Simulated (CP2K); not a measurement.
# PM6 run of C2H6FGeN (SMILES N[C]1(F)[CH2][GeH2]1)

Aim: the energy change on altering one bond length of C2H6FGeN at PM6, from 2 runs. 

The results are computed with CP2K 2026.2.

3 further runs of the same task are left out: 3 set aside as unsound or not needed.

## 1. Starting point

C2H6FGeN has 11 atoms, charge 0, and is taken as a singlet. SMILES: `N[C]1(F)[CH2][GeH2]1`. The shape comes from a force field and isn't a relaxed structure. This is one conformer, not always the lowest.

Bond lengths: N1–C2 1.395 Å, C2–F3 1.365 Å, C2–C4 1.468 Å, C2–Ge5 1.967 Å, C4–Ge5 1.979 Å, N1–H6 1.062 Å, N1–H7 1.090 Å, C4–H8 1.140 Å, C4–H9 1.028 Å, Ge5–H10 1.570 Å, Ge5–H11 1.575 Å. Some angles: N1–C2–F3 116.9°, N1–C2–C4 117.9°, N1–C2–Ge5 113.3°, F3–C2–C4 114.0°, F3–C2–Ge5 117.3°, C4–C2–Ge5 68.6°, C2–C4–Ge5 67.7°, C2–Ge5–C4 43.7°, C2–N1–H6 110.9°, C2–N1–H7 107.3°.

## 2. Energy and gradient at PM6

molecule.inp reads:

```
&FORCE_EVAL
   METHOD QUICKSTEP
   &DFT
      # Quickstep
      &QS
         METHOD PM6
         EPS_DEFAULT 1.0E-10
         &SE
            &COULOMB
               CUTOFF [angstrom] 50
               RC_RANGE [angstrom] 0
            &END COULOMB
            &EXCHANGE
               CUTOFF [angstrom] 50
               RC_RANGE [angstrom] 0
            &END EXCHANGE
         &END SE
      &END QS
      # isolated system
      &POISSON
         PERIODIC NONE
         POISSON_SOLVER ANALYTIC
      &END POISSON
      # SCF settings
      &SCF
         SCF_GUESS ATOMIC
         EPS_SCF 1.0E-06
         MAX_SCF 100
         ADDED_MOS 2
         &DIAGONALIZATION
            ALGORITHM STANDARD
         &END DIAGONALIZATION
         &MIXING
            METHOD DIRECT_P_MIXING
            ALPHA 0.4
         &END MIXING
      &END SCF
      # extra output
      &PRINT
         &MOMENTS
            PERIODIC F
            REFERENCE COM
            MAX_MOMENT 1
         &END MOMENTS
         &MO ON
            ENERGIES T
            OCCUPATION_NUMBERS T
            NDIGITS 6
            &EACH
               QS_SCF 0
            &END EACH
            ADD_LAST NUMERIC
         &END MO
         &HIRSHFELD OFF
         &END HIRSHFELD
      &END PRINT
   &END DFT
   &SUBSYS
      &CELL
         ABC 15.2 15.5 15.1
         PERIODIC NONE
      &END CELL
      &COORD
         UNIT bohr
         N     -2.2638919     1.6916828     0.2469872
         C      0.2390504     0.9238871    -0.0576366
         F      2.0582897     2.7219615     0.2728765
         C      0.8037005    -0.8917618    -2.0775649
         Ge     0.9178400    -2.4634470     1.3129817
         H     -2.5431934     2.5222175     2.0529985
         H     -2.5670040     3.2990839    -1.0036335
         H     -0.9756656    -1.4719077    -3.1431815
         H      2.5203277    -0.7124267    -2.9678149
         H      3.5092214    -2.3389140     2.7525751
         H     -1.5750867    -3.3880900     2.6505299
      &END COORD
      &TOPOLOGY
         &CENTER_COORDINATES
         &END CENTER_COORDINATES
      &END TOPOLOGY
   &END SUBSYS
   &PRINT
      &FORCES ON
      &END FORCES
   &END PRINT
&END FORCE_EVAL

&GLOBAL
   PROJECT molecule
   RUN_TYPE ENERGY_FORCE
   PRINT_LEVEL MEDIUM
&END GLOBAL
```

Started as:

```bash
$ OMP_NUM_THREADS=1 cp2k.psmp molecule.inp > molecule.out
```

Standard output:

```text
CP2K| version string:                                       CP2K version 2026.2
[...]
 GLOBAL| Method name                                                        CP2K
[...]
 GLOBAL| Run type                                                   ENERGY_FORCE
[...]
                             - Atoms:                                         11
[...]
                             - Spherical basis functions:                     26
[...]
 Number of electrons:                                                         30
[...]
     1 P_Mix/Diag. 0.40E+00    0.0     0.76579277       -31.8862025006 -3.19E+01
[...]
    19 DIIS/Diag.  0.13E-06    0.0     0.00000021       -38.7949642267 -1.22E-12
  *** SCF run converged in    19 steps ***
  Core-core repulsion energy [eV]:                           2268.66045854668846
  Core Hamiltonian energy [eV]:                             -1721.42129881469396
  Two-electron integral energy [eV]:                        -3205.80764601101464
  Electronic energy [eV]:                                   -3324.32512182020128
  Total energy [eV]:                                        -1055.66466327351304
  Atomic reference energy [eV]:                              1055.64403443003448
  Heat of formation [kcal/mol]:                                -0.47571246944159
[...]
 SE_DIPOLE| Moment [Debye]          0.71254892      -0.90573825      -0.36088840
 SE_DIPOLE| Derivative [a.u.]       0.00000000       0.00000000       0.00000000
 ENERGY| Total FORCE_EVAL ( QS ) energy [hartree]            -38.794964226678509
 FORCES| Atomic forces [hartree/bohr]
 FORCES|   Atom     x               y               z               |f|
 FORCES|      1 -4.15030610E-02  7.28739248E-02  2.84583529E-03   8.39119286E-02
 FORCES|      2  3.39171771E-02 -2.47680997E-03  1.31569741E-02   3.64638925E-02
 FORCES|      3 -9.34651584E-04  6.96558985E-03  1.45426860E-03   7.17690133E-03
 FORCES|      4 -3.88501226E-02 -2.58658328E-02  4.62717298E-03   4.69018556E-02
 FORCES|      5  8.03082837E-03 -1.31576801E-02  3.77858507E-02   4.08091812E-02
 FORCES|      6 -1.95901144E-03 -1.10234161E-02 -1.34004091E-02   1.74620844E-02
 FORCES|      7 -7.01784718E-03 -2.27278347E-02  1.32133007E-02   2.72102181E-02
 FORCES|      8  2.14761525E-02  2.45285157E-03 -3.52510794E-03   2.19013240E-02
 FORCES|      9  2.39743291E-02 -2.00893180E-03 -2.76790762E-02   3.66733626E-02
 FORCES|     10 -1.94872990E-02 -7.12892298E-03 -1.33784905E-02   2.46892765E-02
 FORCES|     11  2.23535057E-02  2.09706235E-03 -1.51003188E-02   2.70572821E-02
 FORCES| Sum     1.94289029E-16 -3.05311332E-16 -3.33066907E-16
 FORCES| Total atomic force                                       4.91830053E-16
[...]
```

It took 0.22 s on 1 thread of Arm Neoverse V2, shared host.

## 3. The distorted shape

gas.inp reads:

```
&GLOBAL
  PROJECT_NAME gas
  RUN_TYPE ENERGY_FORCE
  PRINT_LEVEL MEDIUM
&END GLOBAL

&FORCE_EVAL
  METHOD Quickstep
  &DFT
    &QS
      METHOD PM6
      EPS_DEFAULT 1.0E-10
      &SE
        &COULOMB
          CUTOFF [angstrom] 50
          RC_RANGE [angstrom] 0
        &END COULOMB
        &EXCHANGE
          CUTOFF [angstrom] 50
          RC_RANGE [angstrom] 0
        &END EXCHANGE
      &END SE
    &END QS
    &POISSON
      PERIODIC NONE
      POISSON_SOLVER ANALYTIC
    &END POISSON
    &SCF
      SCF_GUESS ATOMIC
      EPS_SCF 1.0E-06
      MAX_SCF 100
      ADDED_MOS 2
      &DIAGONALIZATION
        ALGORITHM STANDARD
      &END DIAGONALIZATION
      &MIXING
        METHOD DIRECT_P_MIXING
        ALPHA 0.4
      &END MIXING
    &END SCF
    &PRINT
      &MOMENTS
        PERIODIC F
        REFERENCE COM
        MAX_MOMENT 1
      &END MOMENTS
      &MO ON
        ENERGIES T
        OCCUPATION_NUMBERS T
        NDIGITS 6
        &EACH
          QS_SCF 0
        &END EACH
        ADD_LAST NUMERIC
      &END MO
      &HIRSHFELD OFF
      &END HIRSHFELD
    &END PRINT
  &END DFT
  &SUBSYS
    &CELL
      ABC 15.2 15.7 15.1
      PERIODIC NONE
    &END CELL
    &COORD
      UNIT bohr
      N     -2.2032752     1.3702310     0.4970887
      C      0.2996671     0.6024352     0.1924648
      F      2.1189064     2.4005096     0.5229779
      C      0.8643173    -1.2132136    -1.8274634
      Ge     0.9784567    -2.7848988     1.5630832
      H     -2.4825767     2.2007656     2.3030999
      H     -2.5670040     3.2990839    -1.0036335
      H     -0.9150489    -1.7933595    -2.8930800
      H      2.5809445    -1.0338786    -2.7177134
      H      3.5698382    -2.6603659     3.0026765
      H     -1.5144700    -3.7095418     2.9006313
    &END COORD
    &TOPOLOGY
      &CENTER_COORDINATES
      &END CENTER_COORDINATES
    &END TOPOLOGY
  &END SUBSYS
  &PRINT
    &FORCES ON
    &END FORCES
  &END PRINT
&END FORCE_EVAL
```

Started as:

```bash
$ OMP_NUM_THREADS=1 cp2k.psmp -i gas.inp -o gas.out
```

Standard output:

```text
CP2K| version string:                                       CP2K version 2026.2
[...]
 GLOBAL| Method name                                                        CP2K
[...]
 GLOBAL| Run type                                                   ENERGY_FORCE
[...]
                             - Atoms:                                         11
[...]
                             - Spherical basis functions:                     26
[...]
 Number of electrons:                                                         30
[...]
     1 P_Mix/Diag. 0.40E+00    0.0     0.76466399       -31.9792417541 -3.20E+01
[...]
    19 DIIS/Diag.  0.12E-06    0.0     0.00000020       -38.7687384673 -1.19E-12
  *** SCF run converged in    19 steps ***
  Core-core repulsion energy [eV]:                           2256.58474123459109
  Core Hamiltonian energy [eV]:                             -1719.96914814190995
  Two-electron integral energy [eV]:                        -3183.13323432129164
  Electronic energy [eV]:                                   -3311.53576530255577
  Total energy [eV]:                                        -1054.95102406796491
  Atomic reference energy [eV]:                              1055.64403443003448
  Heat of formation [kcal/mol]:                                15.98119986869774
[...]
 SE_DIPOLE| Moment [Debye]          0.77957811      -1.22249350      -0.17822592
 SE_DIPOLE| Derivative [a.u.]       0.00000000       0.00000000       0.00000000
 ENERGY| Total FORCE_EVAL ( QS ) energy [hartree]            -38.768738467293723
 FORCES| Atomic forces [hartree/bohr]
 FORCES|   Atom     x               y               z               |f|
 FORCES|      1 -4.84496658E-02  1.13692711E-01 -3.35363409E-02   1.28055023E-01
 FORCES|      2  2.39449516E-02  5.80352108E-03  1.00021669E-02   2.65910682E-02
 FORCES|      3 -1.16780584E-03  6.72643685E-03  1.52416309E-03   6.99512661E-03
 FORCES|      4 -3.85550329E-02 -2.54313783E-02  4.82951036E-03   4.64388817E-02
 FORCES|      5  7.82341452E-03 -1.36073033E-02  3.79176921E-02   4.10379811E-02
 FORCES|      6 -1.83849668E-03 -8.30066174E-03 -1.72988936E-02   1.92751855E-02
 FORCES|      7  1.00687684E-02 -7.42583782E-02  5.59943680E-02   9.35470795E-02
 FORCES|      8  2.13839560E-02  2.50910893E-03 -3.35666558E-03   2.17907413E-02
 FORCES|      9  2.39500234E-02 -2.12016627E-03 -2.76459764E-02   3.66387600E-02
 FORCES|     10 -1.94995092E-02 -7.07347098E-03 -1.33392860E-02   2.46617396E-02
 FORCES|     11  2.23393965E-02  2.05958087E-03 -1.50907380E-02   2.70373978E-02
 FORCES| Sum     6.38378239E-16  4.71844785E-16 -3.33066907E-16
 FORCES| Total atomic force                                       8.60870398E-16
[...]
```

Run time: 0.22 s. Hardware: 1 thread of Arm Neoverse V2, shared host.

## 4. Results

At PM6:

| quantity | value |
| --- | --- |
| first shape: total energy | -38.79496 Eh |
| first shape: dipole moment | 1.21 D |
| first shape: HOMO energy | -9.09 eV |
| first shape: LUMO energy | -0.22 eV |
| first shape: HOMO–LUMO gap | 8.87 eV |
| first shape: heat of formation at this unrelaxed shape | -0.5 kcal/mol |
| first shape: largest force on an atom | 4.315 eV/Å |
| distorted shape: total energy | -38.76874 Eh |
| distorted shape: dipole moment | 1.46 D |
| distorted shape: HOMO energy | -9.00 eV |
| distorted shape: LUMO energy | -0.19 eV |
| distorted shape: HOMO–LUMO gap | 8.81 eV |
| distorted shape: heat of formation at this unrelaxed shape | 16.0 kcal/mol |
| distorted shape: largest force on an atom | 6.585 eV/Å |
| energy change with the N1–H7 bond stretched from 1.090 to 1.308 Å | 0.714 eV |

With the N1–H7 bond stretched from 1.090 to 1.308 Å the energy rises by 0.71 eV (68.9 kJ/mol). The first shape isn't relaxed at this level, so the change isn't measured from a minimum. The largest force (first shape) is 4.31 eV/Å: the shape isn't a stationary point for this species at this level.
